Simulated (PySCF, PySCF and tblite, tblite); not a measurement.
# C₂H₈BNO: a path driven as rotation about a bond, and NMR exchange

How fast is rotation about a bond in C₂H₈BNO (`CNBOC`), and when do the exchanging lines merge?

Programs: PySCF 2.14.0 with density-fitted response routines of our own, and tblite 0.8.0. All values are computed, except where a source is named. Atoms count from 0 throughout.

## 1. The starting structure

13 atoms, charge 0, multiplicity 1; geometry from: force field or distance geometry start.

Bonds of the start (Å): B2–H9 1.18, B2–O3 1.48, C0–H5 1.11, C0–H6 1.11, C0–H7 1.11, C0–N1 1.48, C4–H10 1.11, C4–H11 1.12, C4–H12 1.11, N1–B2 1.53, N1–H8 1.04, O3–C4 1.40.

## 2. GFN2-xTB relaxation, start minimum

The job: settings as JSON, then the geometry in Å.

```
{"job": {"xc": "GFN2-xTB", "basis": "xTB", "kind": "relax"}, "charge": 0, "multiplicity": 1}
C      2.232900    -0.138600    -0.195300
N      0.916100     0.320500    -0.689000
B     -0.181900    -0.499500    -0.012000
O     -1.215200     0.191600     0.786500
C     -2.295400     0.520700    -0.034600
H      2.388800    -1.210700    -0.437200
H      2.311600     0.028400     0.899300
H      3.028400     0.463500    -0.683100
H      0.878000     0.115400    -1.703900
H     -0.230900    -1.672700    -0.136700
H     -3.068300     1.030900     0.569500
H     -2.776300    -0.386200    -0.481200
H     -1.992100     1.237200    -0.831800
```

Started as:

```console
> OMP_NUM_THREADS=1 python ens_run.py task.json out
```

This one command runs the whole study; its stages follow in the order run.

The program printed:

```text
step      E/eV     max force
  0    -450.94773    2.614
  1    -451.12802    1.523
  2    -451.20584    0.906
  3    -451.22811    0.554
  4    -451.25738    0.377
  5    -451.27037    0.485
  6    -451.31279    0.614
  7    -451.33584    0.458
  8    -451.36868    0.600
  9    -451.41758    0.701
 10    -451.49500    1.070
 11    -451.59909    1.350
 12    -451.74504    1.280
 13    -451.84299    1.581
 14    -451.62918    4.291
 15    -451.95457    0.704
 16    -451.98726    0.476
 17    -452.04775    0.336
 18    -452.06093    0.273
 19    -452.07041    0.251
 20    -452.07832    0.243
 21    -452.08806    0.266
 22    -452.09504    0.227
 23    -452.10246    0.273
 24    -452.11482    0.335
 25    -452.14449    0.640
 26    -452.17350    0.915
 27    -452.22489    0.852
 28    -452.27875    0.634
 29    -452.31296    0.628
 30    -452.37331    0.542
 31    -452.43201    0.616
 32    -452.47868    0.553
 33    -452.49047    0.787
 34    -452.53060    0.561
 35    -452.54688    0.322
 36    -452.58065    0.271
 37    -452.60272    0.344
 38    -452.62365    0.311
 39    -452.63892    0.293
 40    -452.65171    0.236
 41    -452.66172    0.280
 42    -452.67040    0.315
 43    -452.67911    0.320
 44    -452.68979    0.316
 45    -452.70383    0.319
 46    -452.71918    0.337
 47    -452.73564    0.321
 48    -452.75337    0.317
 49    -452.77079    0.299
 50    -452.78190    0.254
 51    -452.78697    0.193
 52    -452.78954    0.119
 53    -452.79113    0.091
 54    -452.79202    0.089
 55    -452.79305    0.097
 56    -452.79372    0.085
 57    -452.79421    0.043
 58    -452.79456    0.050
 59    -452.79493    0.064
 60    -452.79539    0.067
 61    -452.79609    0.084
 62    -452.79720    0.100
 63    -452.79898    0.127
 64    -452.80148    0.188
 65    -452.80475    0.206
 66    -452.80862    0.225
 67    -452.81334    0.223
 68    -452.81945    0.269
 69    -452.82434    0.233
 70    -452.82046    0.381
 71    -452.82902    0.156
 72    -452.83062    0.229
 73    -452.83371    0.252
 74    -452.83760    0.214
 75    -452.84003    0.164
 76    -452.84385    0.134
 77    -452.84700    0.145
 78    -452.85057    0.122
 79    -452.85260    0.146
 80    -452.85381    0.072
 81    -452.85417    0.095
 82    -452.85464    0.102
 83    -452.85517    0.037
 84    -452.85539    0.033
 85    -452.85566    0.052
 86    -452.85588    0.050
 87    -452.85614    0.039
 88    -452.85634    0.040
 89    -452.85659    0.043
 90    -452.85694    0.053
 91    -452.85742    0.061
 92    -452.85796    0.068
 93    -452.85854    0.067
 94    -452.85926    0.076
 95    -452.86024    0.080
 96    -452.86139    0.075
 97    -452.86232    0.061
 98    -452.86279    0.062
 99    -452.86269    0.084
100    -452.86326    0.041
101    -452.86345    0.040
102    -452.86380    0.039
103    -452.86391    0.037
104    -452.86417    0.042
105    -452.86443    0.047
106    -452.86480    0.050
107    -452.86509    0.057
108    -452.86546    0.068
109    -452.86598    0.072
110    -452.86665    0.059
111    -452.86728    0.058
112    -452.86791    0.063
113    -452.86851    0.074
114    -452.86894    0.072
115    -452.86929    0.069
116    -452.86958    0.056
117    -452.86995    0.042
118    -452.87017    0.036
119    -452.87055    0.052
120    -452.87087    0.031
121    -452.87109    0.038
122    -452.87130    0.031
123    -452.87137    0.019
124    -452.87141    0.013
125    -452.87143    0.007
126    -452.87143    0.006
127    -452.87144    0.004
128    -452.87144    0.003
129    -452.87144    0.002
```

The energy fell by 1.924 eV, and the atoms moved 0.84 Å (root mean square).

## 3. Relaxed scan, rotation

The job: settings as JSON, then the geometry in Å.

```
{"job": {"xc": "GFN2-xTB", "basis": "xTB", "coordinate": [["t", [3, 2, 1, 0], 0.25], ["t", [3, 2, 1, 8], 0.25], ["t", [9, 2, 1, 0], 0.25], ["t", [9, 2, 1, 8], 0.25]], "kind": "drive"}, "charge": 0, "multiplicity": 1}
C      2.149340    -0.071196    -0.222381
N      0.713357     0.067242    -0.246485
B     -0.235331    -0.933406    -0.010926
O     -1.576018    -0.731677    -0.050027
C     -2.162905     0.510955    -0.332367
H      2.401140    -1.102432     0.012694
H      2.595955     0.579629     0.536260
H      2.586525     0.183204    -1.193302
H      0.422758     1.009462    -0.461913
H      0.103072    -2.025840     0.238408
H     -1.872444     1.266867     0.405551
H     -3.246031     0.380730    -0.294960
H     -1.883807     0.866950    -1.330223
```

The program printed:

```text
point  coordinate     E/eV
  0    104.200     -452.82950
  1    118.600     -452.71484
  2    133.200     -452.53856
  3    148.200     -452.32368
  4    163.900     -452.14832
  5    179.800     -452.16812
  6    195.600     -452.21033
  7    211.200     -452.32751
  8    226.400     -452.49622
  9    241.000     -452.63098
 10    255.400     -452.71112
 11    269.900     -452.72970
```

The highest point is number 4, 15.7 kcal/mol above the first.

## 4. Nudged elastic band, leg 1

Changed since step 3:

```diff
@@ -1,2 +1,2 @@
-{"job": {"xc": "GFN2-xTB", "basis": "xTB", "coordinate": [["t", [3, 2, 1, 0], 0.25], ["t", [3, 2, 1, 8], 0.25], ["t", [9, 2, 1, 0], 0.25], ["t", [9, 2, 1, 8], 0.25]], "kind": "drive"}, "charge": 0, "multiplicity": 1}
+{"job": {"xc": "GFN2-xTB", "basis": "xTB", "kind": "neb"}, "charge": 0, "multiplicity": 1}
 C      2.149340    -0.071196    -0.222381
```

The program printed:

```text
image   E - E0 / eV
  0       0.0000
  1       0.0823
  2       0.3396
  3       0.6954
  4       0.4881
  5       0.1911
  6       0.1369
```

The highest point is number 3, 16.0 kcal/mol above the first.

## 5. Saddle search, leg 1

The job: settings as JSON, then the geometry in Å.

```
{"job": {"xc": "GFN2-xTB", "basis": "xTB", "kind": "saddle"}, "charge": 0, "multiplicity": 1}
C      1.874144    -0.008702    -0.322164
N      0.735502     0.186888     0.560945
B     -0.282590    -0.886962     0.594988
O     -1.520792    -0.682063     0.172931
C     -1.981323     0.546317    -0.347481
H      2.516101    -0.855212    -0.036928
H      2.480544     0.898720    -0.335281
H      1.504166    -0.192176    -1.330570
H      1.071424     0.408315     1.491220
H     -0.065466    -1.980545     0.986864
H     -2.658238     1.003855     0.377100
H     -2.528536     0.341923    -1.269566
H     -1.144937     1.219643    -0.542057
```

The program printed:

```text
step      E/eV     max force
  0    -452.17606   0.0158
  1    -452.17861   0.1415
  2    -452.17710   0.0456
  3    -452.17650   0.0154
  4    -452.17728   0.0164
  5    -452.17807   0.0206
  6    -452.17882   0.0133
  7    -452.17964   0.0261
  8    -452.18028   0.0302
  9    -452.18073   0.0309
 10    -452.18100   0.0304
 11    -452.18110   0.0046
 12    -452.18111   0.0014
lowest wavenumbers (cm-1): -174.1 134.6 164.3 202.3 230.0 364.1
```

Point group C1; 1 imaginary mode, 174i cm⁻¹, carried by C0, N1, H8, H9. It was not shown to link both ends.

## 6. Saddle search, other pyramid

The job: settings as JSON, then the geometry in Å.

```
{"job": {"xc": "GFN2-xTB", "basis": "xTB", "kind": "saddle"}, "charge": 0, "multiplicity": 1}
C      0.521941     1.369088     1.395172
N      0.747867     0.204739     0.552665
B     -0.274728    -0.864399     0.620384
O     -1.516332    -0.668813     0.205616
C     -1.985804     0.548603    -0.331530
H     -0.396219     1.921991     1.146633
H      1.371163     2.048761     1.309804
H      0.445358     1.038791     2.430866
H      0.900041     0.512019    -0.401183
H     -0.053268    -1.949161     1.033895
H     -2.817694     0.899290     0.282633
H     -2.343901     0.363442    -1.346347
H     -1.189176     1.294590    -0.345026
```

The program printed:

```text
step      E/eV     max force
  0    -451.93533   0.4773
  1    -452.00829   0.3201
  2    -452.03513   0.3978
  3    -452.05840   0.2679
  4    -452.06959   0.3817
  5    -452.07686   0.5239
  6    -452.08147   0.1503
  7    -452.08145   0.0713
  8    -452.08223   0.0320
  9    -452.08157   0.1753
 10    -452.08281   0.0227
 11    -452.08322   0.0385
 12    -452.08329   0.0030
lowest wavenumbers (cm-1): -277.8 121.3 163.0 186.3 217.7 289.6
```

Point group C1; 1 imaginary mode, 278i cm⁻¹, carried by H8, H9, C0, B2. It was not shown to link both ends.

## 7. DFT refinement, start: PBE0-D3(BJ)/def2-SVP

The job: settings as JSON, then the geometry in Å.

```
{"job": {"xc": "PBE0", "basis": "def2-SVP", "kind": "refine"}, "charge": 0, "multiplicity": 1}
C      2.149340    -0.071196    -0.222381
N      0.713357     0.067242    -0.246485
B     -0.235331    -0.933406    -0.010926
O     -1.576018    -0.731677    -0.050027
C     -2.162905     0.510955    -0.332367
H      2.401140    -1.102432     0.012694
H      2.595955     0.579629     0.536260
H      2.586525     0.183204    -1.193302
H      0.422758     1.009462    -0.461913
H      0.103072    -2.025840     0.238408
H     -1.872444     1.266867     0.405551
H     -3.246031     0.380730    -0.294960
H     -1.883807     0.866950    -1.330223
```

The program printed:

```text
step      E/eV     max force
  0     -6407.61265   1.0581
  1     -6407.65881   0.2036
  2     -6407.65981   0.0238
  3     -6407.65983   0.0020
```

Run time: 39 s. Hardware: 1 thread of Arm Neoverse N1, shared host; peak memory 0.54 GiB.

The energy fell by 0.047 eV, and the atoms moved 0.03 Å (root mean square).

DFT refinement, saddle of leg 1: PBE0-D3(BJ)/def2-SVP:

The job: settings as JSON, then the geometry in Å.

```
{"job": {"xc": "PBE0", "basis": "def2-SVP", "kind": "refine"}, "charge": 0, "multiplicity": 1}
C      1.865932    -0.026866    -0.348922
N      0.747867     0.204739     0.552665
B     -0.274728    -0.864399     0.620384
O     -1.516332    -0.668813     0.205616
C     -1.985804     0.548603    -0.331530
H      2.475500    -0.902406    -0.079947
H      2.509434     0.854124    -0.362406
H      1.474813    -0.185558    -1.353644
H      1.107359     0.432413     1.472629
H     -0.053268    -1.949161     1.033895
H     -2.817694     0.899290     0.282633
H     -2.343901     0.363442    -1.346347
H     -1.189176     1.294590    -0.345026
```

The program printed:

```text
step      E/eV     max force
  0     -6406.80082   1.4211
  1     -6406.84960   0.2854
  2     -6406.85130   0.0865
  3     -6406.85146   0.0155
  4     -6406.85132   0.0300
  5     -6406.85144   0.0180
  6     -6406.85146   0.0044
```

Wall time 69 s (1 thread of Arm Neoverse N1, shared host); peak memory 0.55 GiB.

Gain 0.051 eV; displacement 0.05 Å root mean square.

DFT refinement, end: PBE0-D3(BJ)/def2-SVP:

The job: settings as JSON, then the geometry in Å.

```
{"job": {"xc": "PBE0", "basis": "def2-SVP", "kind": "refine"}, "charge": 0, "multiplicity": 1}
C      1.564822     0.173296    -0.679132
N      0.986654    -0.501111     0.463751
B     -0.330153    -0.692112     0.912469
O     -1.501760    -0.279772     0.383879
C     -1.723220     0.468904    -0.780033
H      2.157454    -0.525491    -1.279409
H      2.225157     0.985385    -0.355467
H      0.789978     0.593808    -1.311069
H      1.708444    -0.905815     1.040199
H     -0.466845    -1.305049     1.905708
H     -2.802342     0.619168    -0.868502
H     -1.371549    -0.060911    -1.671437
H     -1.238982     1.449348    -0.726455
```

The program printed:

```text
step      E/eV     max force
  0     -6407.46824   0.9977
  1     -6407.51597   0.2222
  2     -6407.51717   0.0262
  3     -6407.51724   0.0421
  4     -6407.51729   0.0073
```

Wall time 50 s (1 thread of Arm Neoverse N1, shared host); peak memory 0.55 GiB.

Relaxing gained 0.049 eV and moved the atoms by 0.04 Å on average (rms).

## 8. Shieldings, start: PBE0/pcSseg-1

The job: settings as JSON, then the geometry in Å.

```
{"job": {"kind": "nmr", "xc": "PBE0", "basis": "pcSseg-1", "pop": false}, "charge": 0, "multiplicity": 1}
C      2.126632    -0.062688    -0.224051
N      0.695145     0.085073    -0.249472
B     -0.237088    -0.939096    -0.010123
O     -1.589703    -0.747572    -0.047295
C     -2.146879     0.500519    -0.330131
H      2.380256    -1.104630     0.015162
H      2.601515     0.578726     0.539089
H      2.590982     0.177562    -1.196714
H      0.376673     1.022990    -0.463467
H      0.151239    -2.056831     0.244236
H     -1.848879     1.266442     0.410486
H     -3.243101     0.414668    -0.302650
H     -1.861179     0.865323    -1.334740
```

The program printed:

```text
coarse grid: 10368 points
cycle   1  E = -235.5088672472  dE =  4.320e-01  |g| = 5.980e-01  |ddm| = 2.878e+00
cycle   2  E = -235.4384752789  dE =  7.039e-02  |g| = 8.735e-01  |ddm| = 1.096e+00
cycle   3  E = -235.5782816799  dE = -1.398e-01  |g| = 9.442e-02  |ddm| = 6.816e-01
cycle   4  E = -235.5797270816  dE = -1.445e-03  |g| = 3.966e-02  |ddm| = 7.691e-02
cycle   5  E = -235.5800309334  dE = -3.039e-04  |g| = 1.180e-02  |ddm| = 3.020e-02
cycle   6  E = -235.5800610026  dE = -3.007e-05  |g| = 2.082e-03  |ddm| = 8.873e-03
cycle   7  E = -235.5800619466  dE = -9.440e-07  |g| = 3.213e-04  |ddm| = 1.533e-03
final grid: 98800 points
cycle   8  E = -235.6166118516  dE = -2.710e-05  |g| = 1.030e-02  |ddm| = 2.128e-02
cycle   9  E = -235.6165893251  dE =  2.253e-05  |g| = 1.513e-02  |ddm| = 1.412e-02
cycle  10  E = -235.6166330879  dE = -4.376e-05  |g| = 1.621e-03  |ddm| = 8.743e-03
cycle  11  E = -235.6166336745  dE = -5.866e-07  |g| = 1.520e-04  |ddm| = 1.236e-03
cycle  12  E = -235.6166336791  dE = -4.571e-09  |g| = 6.296e-05  |ddm| = 1.610e-04
cycle  13  E = -235.6166336800  dE = -9.757e-10  |g| = 1.127e-05  |ddm| = 6.004e-05
converged SCF energy = -235.6166336800

GIAO shielding tensors (ppm)
atom      isotropic    diamagn.    paramagn.     s11        s22        s33       span
  0 C      151.856     241.222     -89.365    129.259    140.891    185.419     56.161
  1 N      179.053     325.011    -145.957     99.923    217.259    219.978    120.054
  2 B       73.885     199.002    -125.117     48.335     81.353     91.967     43.632
  3 O      245.064     392.211    -147.147    115.389    255.160    364.642    249.252
  4 C      134.070     246.108    -112.039    107.707    112.912    181.590     73.883
  5 H       28.326      28.324       0.003     24.942     27.116     32.921      7.979
  6 H       28.555      27.741       0.814     23.599     26.741     35.326     11.727
  7 H       28.554      27.278       1.275     23.594     26.740     35.327     11.733
  8 H       28.916      35.803      -6.886     21.400     30.499     34.849     13.449
  9 H       27.092      31.239      -4.147     24.510     27.586     29.181      4.672
 10 H       28.005      30.826      -2.821     24.648     26.101     33.267      8.619
 11 H       27.562      27.655      -0.093     23.494     25.931     33.259      9.765
 12 H       28.004      30.329      -2.325     24.650     26.089     33.274      8.624
```

Wall time 14 s (1 thread of Arm Neoverse N1, shared host); peak memory 0.6 GiB.

In short: HOMO -7.18 eV, LUMO 1.31 eV; dipole 2.74 D.

## 9. Shieldings, saddle of leg 1: PBE0/pcSseg-1

The job: settings as JSON, then the geometry in Å.

```
{"job": {"kind": "nmr", "xc": "PBE0", "basis": "pcSseg-1", "pop": false}, "charge": 0, "multiplicity": 1}
C      1.865881    -0.037525    -0.341692
N      0.743687     0.235883     0.541425
B     -0.251081    -0.837322     0.623175
O     -1.518812    -0.668899     0.204563
C     -2.005818     0.541813    -0.327987
H      2.435694    -0.958446    -0.098565
H      2.574708     0.805218    -0.336932
H      1.512343    -0.141959    -1.379870
H      1.094619     0.454356     1.472777
H     -0.006278    -1.951610     1.051395
H     -2.862107     0.878541     0.276241
H     -2.360029     0.365185    -1.355183
H     -1.222805     1.314765    -0.329346
```

The program printed:

```text
coarse grid: 10368 points
cycle   1  E = -235.4799317182  dE =  3.987e-01  |g| = 5.991e-01  |ddm| = 2.893e+00
cycle   2  E = -235.3918634904  dE =  8.807e-02  |g| = 9.201e-01  |ddm| = 1.144e+00
cycle   3  E = -235.5489853660  dE = -1.571e-01  |g| = 9.691e-02  |ddm| = 7.001e-01
cycle   4  E = -235.5504739028  dE = -1.489e-03  |g| = 4.469e-02  |ddm| = 1.027e-01
cycle   5  E = -235.5508755971  dE = -4.017e-04  |g| = 7.855e-03  |ddm| = 4.327e-02
cycle   6  E = -235.5508873989  dE = -1.180e-05  |g| = 2.317e-03  |ddm| = 7.421e-03
cycle   7  E = -235.5508885527  dE = -1.154e-06  |g| = 3.926e-04  |ddm| = 1.623e-03
final grid: 98800 points
cycle   8  E = -235.5865771963  dE = -2.104e-05  |g| = 1.072e-02  |ddm| = 1.794e-02
cycle   9  E = -235.5865510095  dE =  2.619e-05  |g| = 1.613e-02  |ddm| = 1.762e-02
cycle  10  E = -235.5865996320  dE = -4.862e-05  |g| = 1.589e-03  |ddm| = 1.043e-02
cycle  11  E = -235.5866001732  dE = -5.412e-07  |g| = 1.511e-04  |ddm| = 1.159e-03
cycle  12  E = -235.5866001776  dE = -4.308e-09  |g| = 6.711e-05  |ddm| = 1.945e-04
cycle  13  E = -235.5866001784  dE = -8.821e-10  |g| = 2.178e-05  |ddm| = 5.837e-05
converged SCF energy = -235.5866001784

GIAO shielding tensors (ppm)
atom      isotropic    diamagn.    paramagn.     s11        s22        s33       span
  0 C      155.420     242.871     -87.451    132.656    148.642    184.963     52.307
  1 N      230.690     321.285     -90.595    177.820    227.104    287.146    109.326
  2 B       60.990     196.991    -136.001     37.588     58.783     86.598     49.010
  3 O      154.355     392.359    -238.004    -35.007    152.900    345.172    380.179
  4 C      133.044     246.320    -113.276    101.384    117.310    180.438     79.054
  5 H       28.724      28.013       0.711     24.129     26.567     35.475     11.347
  6 H       28.626      27.938       0.688     24.466     26.673     34.739     10.272
  7 H       29.319      29.678      -0.359     24.507     27.944     35.506     10.999
  8 H       32.286      32.538      -0.252     23.788     30.408     42.661     18.873
  9 H       26.265      30.209      -3.943     23.737     25.905     29.155      5.418
 10 H       27.856      28.088      -0.232     24.003     25.866     33.699      9.696
 11 H       27.826      28.858      -1.032     24.241     25.739     33.498      9.257
 12 H       25.878      30.026      -4.148     21.182     27.206     29.247      8.064
```

It took 14 s on 1 thread of Arm Neoverse N1, shared host; peak memory 0.6 GiB.

Key values: HOMO -6.59 eV, LUMO 0.17 eV; dipole 1.51 D.

(Continued in part 2 of 2.)
